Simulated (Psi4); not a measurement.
# CuSH (SMILES [SH][Cu]): MP2/CBS (density fitting, density fitting for correlation, extrapolation mp2/cc-pv[tq]z)

What is the energy change on altering one bond length of CuSH at MP2/CBS (density fitting, density fitting for correlation, extrapolation mp2/cc-pv[tq]z)? 

The results are computed with Psi4 1.11.

2 further runs of the same task are left out: 2 set aside as unsound or not needed.

## (1) Starting point

The species is CuSH (3 atoms), meant as a singlet with charge 0. SMILES: `[SH][Cu]`. Geometry: relaxed at PBE0-D4/def2-TZVP.

Bond lengths: S1–Cu2 2.117 Å, S1–H3 1.346 Å. Angles: Cu2–S1–H3 93.6°.

## (2) A single-point energy at MP2/CBS (density fitting, density fitting for correlation, extrapolation mp2/cc-pv[tq]z)

File job.dat:

```
memory 1600 MB

molecule geom {
  0 1
  S     -0.511900     0.570500    -0.230300
  Cu     1.309500     0.076500     0.729600
  H     -0.808400    -0.711800    -0.512600
}

set globals {
  scf_type df
  freeze_core true
}

energy_value = energy('mp2/cc-pv[tq]z')
print_variables()
```

Launch:

```bash
psi4 job.dat job.out -n 1
```

job.out (excerpt; [...] marks lines left out):

```text
[...]
  Running in cs symmetry.
[...]
  Nuclear repulsion =  128.208874366205379
[...]
  Multiplicity = 1
[...]
  Nalpha       = 23
  Nbeta        = 23
[...]
    Number of basis functions: 193
[...]
   @DF-RHF iter   1: -2034.39938883885884   -7.22574e-01   2.99914e-02 ADIIS/DIIS
[...]
   @DF-RHF iter  16: -2037.12495178894051   -3.18323e-12   6.11399e-09 DIIS
[...]
    Orbital Energies [Eh]
    ---------------------
    Doubly Occupied:
       1Ap  -328.829966     2Ap   -91.891056     3Ap   -40.858412
       4Ap   -35.658070     1App  -35.657569     5Ap   -35.655851
       6Ap    -8.894179     7Ap    -6.575475     8Ap    -6.574539
       2App   -6.573759     9Ap    -5.050697    10Ap    -3.365939
      11Ap    -3.362053     3App   -3.361258    12Ap    -0.889052
      13Ap    -0.547792     4App   -0.536290    14Ap    -0.528492
       5App   -0.528453    15Ap    -0.528297    16Ap    -0.463445
      17Ap    -0.349333     6App   -0.319486
[...]
  @DF-RHF Final Energy: -2037.12495178894051
   => Energetics <=
    Nuclear Repulsion Energy =            128.2088743662053787
    One-Electron Energy =               -3096.6687333475006199
    Two-Electron Energy =                 931.3349071923548763
    Total Energy =                      -2037.1249517889405070
[...]
 Multipole Moments:
 ------------------------------------------------------------------------------------
     Multipole            Electronic (a.u.)      Nuclear  (a.u.)        Total (a.u.)
 ------------------------------------------------------------------------------------
 L = 1.  Multiply by 2.5417464519 to convert [e a0] to [Debye]
 Dipole X            :          7.1106855           -4.9853963            2.1252892
 Dipole Y            :         -0.6065742           -0.1487443           -0.7553185
 Dipole Z            :          0.0000000            0.0000000            0.0000000
 Magnitude           :                                                    2.2555177
[...]
```

Run time: 29 s. Hardware: 1 thread of AMD EPYC 9R45 (Zen 5), shared host; peak memory 1.1 GiB.

## (3) The distorted shape, same level

File run.py:

```python
import psi4

psi4.set_memory('1600 MB')
psi4.set_num_threads(1)
psi4.set_output_file('output.dat', False)

geom = psi4.geometry("""
0 1
S     -0.304353     1.468095    -0.032693
Cu     1.517047     0.974095     0.927207
H     -0.808400    -0.711800    -0.512600
""")

psi4.set_options({
    'reference': 'rhf',
    'scf_type': 'df',
    'freeze_core': True,
})

e = psi4.energy('mp2/cc-pv[tq]z', molecule=geom)
print(f'mp2/cc-pv[tq]z energy: {e:.10f} Eh')
```

Launch:

```bash
python run.py
```

output.dat (excerpt; [...] marks lines left out):

```text
[...]
  Running in cs symmetry.
[...]
  Nuclear repulsion =  124.444244016408433
[...]
  Multiplicity = 1
[...]
  Nalpha       = 23
  Nbeta        = 23
[...]
    Number of basis functions: 193
[...]
   @DF-RHF iter   1: -2034.05226954219734   -7.41154e-01   3.02987e-02 DIIS/ADIIS
[...]
   @DF-RHF iter  18: -2036.99276646741168   -1.00044e-11   4.42678e-09 DIIS
[...]
    Orbital Energies [Eh]
    ---------------------
    Doubly Occupied:
       1Ap  -328.840285     2Ap   -91.943898     3Ap   -40.868589
       4Ap   -35.668391     1App  -35.667682     5Ap   -35.666152
       6Ap    -8.940212     7Ap    -6.620703     8Ap    -6.619234
       2App   -6.618417     9Ap    -5.060849    10Ap    -3.376329
      11Ap    -3.372294     3App   -3.371507    12Ap    -0.852797
       4App   -0.547037    13Ap    -0.543730     5App   -0.538839
      14Ap    -0.538434    15Ap    -0.536663    16Ap    -0.366348
      17Ap    -0.352603     6App   -0.336545
[...]
  @DF-RHF Final Energy: -2036.99276646741168
   => Energetics <=
    Nuclear Repulsion Energy =            124.4442440164084331
    One-Electron Energy =               -3088.3789421372957804
    Two-Electron Energy =                 926.9419316534756490
    Total Energy =                      -2036.9927664674116841
[...]
 Multipole Moments:
 ------------------------------------------------------------------------------------
     Multipole            Electronic (a.u.)      Nuclear  (a.u.)        Total (a.u.)
 ------------------------------------------------------------------------------------
 L = 1.  Multiply by 2.5417464519 to convert [e a0] to [Debye]
 Dipole X            :          7.6122973           -5.2560264            2.3562708
 Dipole Y            :          0.7613838           -1.0279214           -0.2665377
 Dipole Z            :          0.0000000            0.0000000            0.0000000
 Magnitude           :                                                    2.3712981
[...]
```

On the terminal:

```text
mp2/cc-pv[tq]z energy: -2037.8189453334 Eh
```

It took 28 s on 1 thread of AMD EPYC 9R45 (Zen 5), shared host; peak memory 1.1 GiB.

## (4) Summary of results

Level: MP2/CBS (density fitting, density fitting for correlation, extrapolation mp2/cc-pv[tq]z).

| quantity | value |
| --- | --- |
| first shape: total energy | -2037.94094 Eh |
| first shape: correlation energy | -809.7 mEh |
| distorted shape: total energy | -2037.81895 Eh |
| distorted shape: correlation energy | -820.5 mEh |
| energy change with the S1–H3 bond stretched from 1.346 to 2.288 Å | 3.320 eV |

One bond (distorted shape) is far stretched, which a spin-restricted single reference describes badly; perturbation theory on it can break down and give far too much correlation. With the S1–H3 bond stretched from 1.346 to 2.288 Å the energy rises by 3.32 eV (320 kJ/mol). The first shape isn't relaxed at this level, so the change isn't measured from a minimum. A restricted reference can't describe the breaking bond well at this length.
